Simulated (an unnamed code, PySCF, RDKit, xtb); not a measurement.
# Solving BCO2F, step by step, part 2 of 2

Given the formula BCO2F and nothing else, which arrangement of the atoms is the most stable in the gas at 298.15 K, and what are its properties?

xtb, the unnamed code and PySCF; isolated molecules. Earlier steps stand in the parts before.

### 13 Frequencies after a tight-binding relaxation (GFN2-xTB)

The input, start.xyz:

```xyz
5
c521a
C     -0.496578     1.684737    -0.535450
B     -0.988417     0.110186    -1.022625
F     -1.551630    -0.598086    -0.058209
O     -0.048005     2.715319    -0.655100
O     -0.640868     0.114831    -2.219060
```

Command:

```sh
$ xtb start.xyz --gfn 2 --ohess tight
```

The program printed, cut to the lines that bear on the results:

```text
* xtb version 6.7.1
[...]
          :  # basis functions                  20          :
[...]
          :  # electrons                        26          :
[...]
          :  Hamiltonian                  GFN2-xTB          :
[...]
          :  net charge                          0          :
          :  unpaired electrons                  0          :
[...]
   *** convergence criteria satisfied after 12 iterations ***
[...]
   *** GEOMETRY OPTIMIZATION CONVERGED AFTER 10 ITERATIONS ***
[...]
   *** convergence criteria satisfied after 3 iterations ***
[...]
         ::                     SUMMARY                     ::
         :::::::::::::::::::::::::::::::::::::::::::::::::::::
         :: total energy             -16.245176406172 Eh    ::
         :: gradient norm              0.000396177286 Eh/a0 ::
         :: HOMO-LUMO gap              3.437692559255 eV    ::
         ::.................................................::
         :: SCC energy               -16.374646072634 Eh    ::
         :: -> isotropic ES            0.080171249288 Eh    ::
         :: -> anisotropic ES          0.000354616130 Eh    ::
         :: -> anisotropic XC         -0.001741860360 Eh    ::
         :: -> dispersion             -0.001947454096 Eh    ::
         :: repulsion energy           0.129469666462 Eh    ::
         :: add. restraining           0.000000000000 Eh    ::
         :: total charge               0.000000000000 e     ::
         :::::::::::::::::::::::::::::::::::::::::::::::::::::
[...]
        13        2.0000           -0.4703731             -12.7995 (HOMO)
        14                         -0.3440403              -9.3618 (LUMO)
[...]
     #   Z          covCN         q      C6AA      α(0)
     1   6 C        1.743     0.166    27.291     8.450
     2   5 B        2.381     0.515    19.123     8.170
     3   9 F        0.722    -0.250    11.773     4.052
     4   8 O        0.856    -0.017    15.336     5.250
     5   8 O        0.806    -0.414    21.990     6.286
[...]
          | TOTAL ENERGY              -16.245176406172 Eh   |
          | TOTAL ENTHALPY            -16.222966476462 Eh   |
          | TOTAL FREE ENERGY         -16.257576846618 Eh   |
          | GRADIENT NORM               0.000396383453 Eh/α |
[...]
```

### 14 Electronic excitations (TD-B3LYP/def2-SVPD)

An in-house driver calls PySCF's response routines at TD-B3LYP/def2-SVPD; it has no typed input.

The program printed:

```text
coarse grid: 5432 points
cycle   1  E = -312.7484516428  dE =  8.313e-01  |g| = 1.167e+00  |ddm| = 3.259e+00
cycle   2  E = -309.4382011471  dE =  3.310e+00  |g| = 3.478e+00  |ddm| = 4.096e+00
cycle   3  E = -312.8561951919  dE = -3.418e+00  |g| = 9.269e-01  |ddm| = 3.720e+00
cycle   4  E = -313.0081874032  dE = -1.520e-01  |g| = 3.973e-01  |ddm| = 9.065e-01
cycle   5  E = -313.0350656149  dE = -2.688e-02  |g| = 9.606e-02  |ddm| = 3.190e-01
cycle   6  E = -313.0371290219  dE = -2.063e-03  |g| = 3.560e-02  |ddm| = 1.170e-01
cycle   7  E = -313.0373303607  dE = -2.013e-04  |g| = 1.789e-02  |ddm| = 2.964e-02
cycle   8  E = -313.0373930544  dE = -6.269e-05  |g| = 1.844e-03  |ddm| = 1.567e-02
cycle   9  E = -313.0373936867  dE = -6.323e-07  |g| = 5.189e-04  |ddm| = 2.400e-03
final grid: 56440 points
cycle  10  E = -313.0988156150  dE = -3.017e-05  |g| = 6.079e-03  |ddm| = 4.536e-02
cycle  11  E = -313.0987815422  dE =  3.407e-05  |g| = 1.465e-02  |ddm| = 1.339e-02
cycle  12  E = -313.0988223904  dE = -4.085e-05  |g| = 8.828e-04  |ddm| = 1.023e-02
cycle  13  E = -313.0988225047  dE = -1.143e-07  |g| = 6.223e-04  |ddm| = 1.237e-03
cycle  14  E = -313.0988225755  dE = -7.079e-08  |g| = 1.826e-04  |ddm| = 5.515e-04
cycle  15  E = -313.0988225815  dE = -5.975e-09  |g| = 6.314e-05  |ddm| = 1.564e-04
cycle  16  E = -313.0988225822  dE = -7.202e-10  |g| = 8.340e-06  |ddm| = 5.240e-05
converged SCF energy = -313.0988225822

Static polarisability (au): isotropic 33.042, principal 22.188 31.058 45.881

Singlet excitations
state   eV       nm        f      main configurations
  1   4.0623    305.2   0.00129   H->L 0.99
  2   4.9539    250.3   0.01287   H-1->L 0.55, H->L+1 0.44
  3   5.5645    222.8   0.00071   H-1->L+1 1.00
  4   6.4143    193.3   0.00000   H-2->L 1.00
  5   6.4190    193.2   0.21316   H->L+1 0.43, H-1->L 0.37, H-2->L+1 0.15
  6   7.2052    172.1   0.13072   H-2->L+1 0.84
  7   7.8596    157.7   0.02865   H->L+2 0.98
  8   8.3264    148.9   0.00196   H-3->L 0.98

Triplet excitations (Tamm-Dancoff, eV): 3.5824 3.9330 4.5146
```

The roots found:

```csv
excited state,energy (eV),strength
1,4.062,0.0013
2,4.954,0.0129
3,5.564,0.0007
4,6.414,0.0000
5,6.419,0.2132
6,7.205,0.1307
7,7.860,0.0286
8,8.326,0.0020
```

### 15 NMR shieldings (GIAO PBE0/pcSseg-1)

An in-house driver calls PySCF's response routines at GIAO PBE0/pcSseg-1; it has no typed input.

The program printed:

```text
coarse grid: 5432 points
cycle   1  E = -312.6346407523  dE =  8.327e-01  |g| = 1.140e+00  |ddm| = 2.086e+00
cycle   2  E = -310.0904463090  dE =  2.544e+00  |g| = 3.242e+00  |ddm| = 2.348e+00
cycle   3  E = -312.7734198322  dE = -2.683e+00  |g| = 7.915e-01  |ddm| = 2.125e+00
cycle   4  E = -312.8801859909  dE = -1.068e-01  |g| = 3.356e-01  |ddm| = 5.290e-01
cycle   5  E = -312.8983504840  dE = -1.816e-02  |g| = 8.018e-02  |ddm| = 1.695e-01
cycle   6  E = -312.8995944917  dE = -1.244e-03  |g| = 3.200e-02  |ddm| = 5.153e-02
cycle   7  E = -312.8997584544  dE = -1.640e-04  |g| = 1.326e-02  |ddm| = 1.742e-02
cycle   8  E = -312.8997916472  dE = -3.319e-05  |g| = 1.382e-03  |ddm| = 6.961e-03
cycle   9  E = -312.8997920394  dE = -3.922e-07  |g| = 3.569e-04  |ddm| = 1.034e-03
final grid: 56440 points
cycle  10  E = -312.9563148528  dE = -3.008e-07  |g| = 1.581e-02  |ddm| = 1.602e-02
cycle  11  E = -312.9561282574  dE =  1.866e-04  |g| = 3.538e-02  |ddm| = 2.222e-02
cycle  12  E = -312.9563584763  dE = -2.302e-04  |g| = 1.588e-03  |ddm| = 1.641e-02
cycle  13  E = -312.9563589469  dE = -4.706e-07  |g| = 8.387e-04  |ddm| = 1.375e-03
cycle  14  E = -312.9563590706  dE = -1.237e-07  |g| = 1.673e-04  |ddm| = 4.272e-04
cycle  15  E = -312.9563590754  dE = -4.852e-09  |g| = 7.266e-05  |ddm| = 1.127e-04
cycle  16  E = -312.9563590762  dE = -8.296e-10  |g| = 1.364e-05  |ddm| = 3.608e-05
converged SCF energy = -312.9563590762

GIAO shielding tensors (ppm)
atom      isotropic    diamagn.    paramagn.     s11        s22        s33       span
  0 C       11.447     262.746    -251.299    -93.096    -92.775    220.210    313.306
  1 B       96.039     196.658    -100.619     29.640     63.871    194.605    164.964
  2 F      298.379     468.705    -170.326    231.832    290.419    372.887    141.055
  3 O      -83.603     399.129    -482.733   -264.935   -143.853    157.978    422.914
  4 O     -126.849     392.245    -519.094   -528.954     68.363     80.043    608.997
```

Isotropic shieldings, averaged over atoms that the bond graph makes equivalent (absolute, not shifts):

```csv
atoms,shielding (ppm)
C1,11.4
B2,96.0
F3,298.4
O4,-83.6
O5,-126.8
```

### 16 The cation at the same geometry (PBE0/def2-TZVPD)

The input, input.yaml:

```yaml
crystal:
  periodic: [false, false, false]
  atoms:
    - {symbol: C, position_ang: [-0.496578, 1.684737, -0.535450]}
    - {symbol: B, position_ang: [-0.988417, 0.110186, -1.022625]}
    - {symbol: F, position_ang: [-1.551630, -0.598086, -0.058209]}
    - {symbol: O, position_ang: [-0.048005, 2.715319, -0.655100]}
    - {symbol: O, position_ang: [-0.640868, 0.114831, -2.219060]}
basis:
  gaussian:
    orbitals: def2-TZVPD
total_charge: 1
magnetization:
  spin_polarized: true
  initial_magnetization: 1
hamiltonian:
  xc: pbe0
```

Command:

```sh
$ dft run input.yaml --threads 1 --pin off --max-ram 2610MiB --events-out events.jsonl --progress --plain --runs-dir runs
```

The program printed:

```text
Warning: RAYON_NUM_THREADS=1 ignored (pool sized by the plan → 1); use --threads N
[... 2 set-up lines as earlier in the session ...]
  parameter a = 0.25
  parameter kappa = 0.804
  parameter beta = 0.06672455060314922
  exchange = (1 - a)*pbe_x(kappa = kappa, mu = beta*pi^2/3) + a*exact_x
  correlation = pbe_c(beta = beta)
904 factors; their error is unknown
mean field evaluation 1: about -8498.4698 eV, gradient 5.9e1 eV
mean field evaluation 2: about -8468.5334 eV, gradient 1.1e2 eV
mean field evaluation 4: about -8508.5873 eV, gradient 1.1e1 eV
mean field evaluation 8: about -8509.0190 eV, gradient 1.4e-1 eV
mean field evaluation 16: about -8509.0467 eV, gradient 2.7e-3 eV
mean field evaluation 32: about -8508.8928 eV, gradient 1.6e0 eV
mean field -8509.04673485 eV, -312.7016998668 hartree, gradient 4.1e-5 eV, S^2 0.755638; 2 other end points of the search recorded, 0 dependent functions left out
reference -8509.04676829 eV, -312.7017010958 hartree; 18, 17 occupied and 176, 177 virtual orbitals, 904 factors
Total energy: -8509.04676829 eV, -312.7017010958 hartree
```

Run time: 21 s. Hardware: 1 thread of Intel Xeon at 2.50GHz (Skylake/Cascade Lake), shared host.

Difference from the parent: 11.16 eV.

### 17 The anion at the same geometry (PBE0/def2-TZVPD)

The input, input.yaml:

```yaml
basis:
  gaussian: {orbitals: def2-TZVPD}
crystal:
  periodic: [false, false, false]
  atoms:
    - {symbol: C, position_ang: [-0.496578, 1.684737, -0.535450]}
    - {symbol: B, position_ang: [-0.988417, 0.110186, -1.022625]}
    - {symbol: F, position_ang: [-1.551630, -0.598086, -0.058209]}
    - {symbol: O, position_ang: [-0.048005, 2.715319, -0.655100]}
    - {symbol: O, position_ang: [-0.640868, 0.114831, -2.219060]}
total_charge: -1
magnetization: {spin_polarized: true, initial_magnetization: 1}
hamiltonian: {xc: {name: PBE0}}
scf: {lower_state_search: "off"}
```

Command:

```sh
$ dft run input.yaml --threads 1 --pin off --max-ram 2610MiB --events-out events.jsonl --progress --plain --runs-dir runs
```

The program printed, cut to the lines that bear on the results:

```text
Warning: RAYON_NUM_THREADS=1 ignored (pool sized by the plan → 1); use --threads N
[... 2 set-up lines as earlier in the session ...]
[...]
904 factors; their error is unknown
[...]
mean field -8520.71578764 eV, -313.1305296471 hartree, gradient 6.8e-6 eV, S^2 0.753729; 0 other end points of the search recorded, 0 dependent functions left out
reference -8520.71582697 eV, -313.1305310925 hartree; 19, 18 occupied and 175, 176 virtual orbitals, 904 factors
Total energy: -8520.71582697 eV, -313.1305310925 hartree
Checks for a lower state left out: stability, starts, cluster_reference, orbital_swaps, neighbouring_geometries, increment
```

Run time: 10 s. Hardware: 1 thread of Intel Xeon at 2.50GHz (Skylake/Cascade Lake), shared host.

Parent less the species with the added electron: 0.51 eV.

### 18 The triplet at the same geometry (PBE0/def2-TZVPD)

The input, input.yaml:

```yaml
crystal:
  periodic: [false, false, false]
  atoms:
    - symbol: C
      position_ang: [-0.496578, 1.684737, -0.535450]
    - symbol: B
      position_ang: [-0.988417, 0.110186, -1.022625]
    - symbol: F
      position_ang: [-1.551630, -0.598086, -0.058209]
    - symbol: O
      position_ang: [-0.048005, 2.715319, -0.655100]
    - symbol: O
      position_ang: [-0.640868, 0.114831, -2.219060]
basis:
  gaussian: {orbitals: def2-TZVPD}
magnetization: {spin_polarized: true, initial_magnetization: 2}
hamiltonian: {xc: pbe0}
```

Command:

```sh
$ dft run input.yaml --threads 1 --pin off --max-ram 2610MiB --events-out events.jsonl --progress --plain --runs-dir runs
```

The program printed, cut to the lines that bear on the results:

```text
Warning: RAYON_NUM_THREADS=1 ignored (pool sized by the plan → 1); use --threads N
[... 7 set-up lines as earlier in the session ...]
904 factors; their error is unknown
mean field evaluation 1: about -8512.2863 eV, gradient 3.6e1 eV
mean field evaluation 2: about -8505.6530 eV, gradient 5.7e1 eV
mean field evaluation 4: about -8516.3424 eV, gradient 3.6e0 eV
mean field evaluation 8: about -8516.3957 eV, gradient 1.3e-1 eV
mean field evaluation 16: about -8516.4246 eV, gradient 2.5e-3 eV
mean field evaluation 32: about -8515.9905 eV, gradient 3.8e0 eV
mean field -8516.42455801 eV, -312.9728298671 hartree, gradient 2.3e-5 eV, S^2 2.009706; 4 other end points of the search recorded, 0 dependent functions left out
reference -8516.42460118 eV, -312.9728314535 hartree; 19, 17 occupied and 175, 177 virtual orbitals, 904 factors
Total energy: -8516.42460118 eV, -312.9728314535 hartree
```

It took 29 s on 1 thread of Intel Xeon at 2.50GHz (Skylake/Cascade Lake), shared host.

It lies 3.78 eV above the singlet.

### 19 Stability of the closed-shell solution (PBE0/def2-SVP)

The input, mol.xyz:

```xyz
5
CBFO2
C     -0.496578     1.684737    -0.535450
B     -0.988417     0.110186    -1.022625
F     -1.551630    -0.598086    -0.058209
O     -0.048005     2.715319    -0.655100
O     -0.640868     0.114831    -2.219060
```

The input, input.py:

```python
from pyscf import gto, dft

mol = gto.Mole()
mol.atom = 'mol.xyz'
mol.basis = 'def2-svp'
mol.max_memory = 1860
mol.spin = 0
mol.verbose = 3
mol.charge = 0
mol.build()

ks = dft.RKS(mol)
ks.xc = 'pbe0'
ks = ks.density_fit(auxbasis='def2-universal-jkfit')
ks.grids.level = 3
ks.max_cycle = 100
ks.kernel()
if not ks.converged:
    ks = ks.newton().run(ks.mo_coeff, ks.mo_occ)

etot = ks.e_tot
print('Final energy', etot)
mo_i, mo_e, stable_i, stable_e = ks.stability(internal=True, external=True, return_status=True)
print('stable: internal', stable_i, 'external', stable_e)
```

Command:

```sh
$ OMP_NUM_THREADS=1 python input.py
```

The program printed:

```text
converged SCF energy = -312.739316180862
Final energy -312.73931618086226
<class 'pyscf.df.df_jk.DFRKS'> wavefunction is stable in the internal stability analysis
<class 'pyscf.df.df_jk.DFRKS'> wavefunction is stable in the real -> complex stability analysis
<class 'pyscf.df.df_jk.DFRKS'> wavefunction is stable in the RHF/RKS -> UHF/UKS stability analysis
stable: internal True external True
```

### 20 Outcome

What follows sums up all 2 parts.

```
                                                        quantity                                                                    value
                                          lowest structure found                                             O=[C+][B-](=O)F, singlet, Cs
                                                   next finalist                            O=BC(=O)F, singlet, 21.5 kcal/mol higher in G
                       share at equilibrium, among the finalists                                                                  100.0 %
                                                          funnel  18 starts, 12 minima at GFN2-xTB, 9 screening runs, 3 relaxed, 2 ranked
harmonic wavenumbers, lowest and highest (B3LYP-D3(BJ)/def2-SVP)                                                        172 and 2250 cm⁻¹
                             rotational constants, same geometry                                             0.3577, 0.1238, 0.09197 cm⁻¹
                                 dipole moment (PBE0/def2-TZVPD)                                                                   3.30 D
                                   HOMO energy (PBE0/def2-TZVPD)                                                                 -8.86 eV
                                   LUMO energy (PBE0/def2-TZVPD)                                                                 -2.92 eV
                                 HOMO–LUMO gap (PBE0/def2-TZVPD)                                                                  5.94 eV
                          lowest excitation (TD-B3LYP/def2-SVPD)                                                      4.06 eV (f = 0.001)
                    strongest of the states computed, same level                                                      6.42 eV (f = 0.213)
             lowest triplet excitation, same level, Tamm-Dancoff                                                                  3.58 eV
                                      vertical ionisation energy                                                                 11.16 eV
                                      vertical electron affinity                                                                  0.51 eV
                                   vertical triplet less singlet                                                                 +3.78 eV
```

In words: `O=[C+][B-](=O)F` comes out lowest. Among the finalists first place is clear (21.5 kcal/mol); structures outside the list aren't covered. r2SCAN-D4/def2-SVP, B3LYP-D3(BJ)/def2-SVP, HF/def2-TZVPP and MP2/def2-TZVPP already put its bonding pattern lowest among the structures in one piece; GFN2-xTB favours the singlet O=BC(=O)F; HF/STO-3G favours the singlet F[B-]12O[C+]1O2 (c239a, not a finalist). A loose complex, [C-]#[O+].[O+]#[B-]F, lay +2.8 kcal/mol from the best structure in one piece at the screening level; it was neither relaxed nor ranked, and may be the true minimum. Lowest found is not proven lowest: the search is finite, and each finalist counts with one conformer. The lowest isomer need not be the one that is made and kept in a bottle, which depends on barriers.
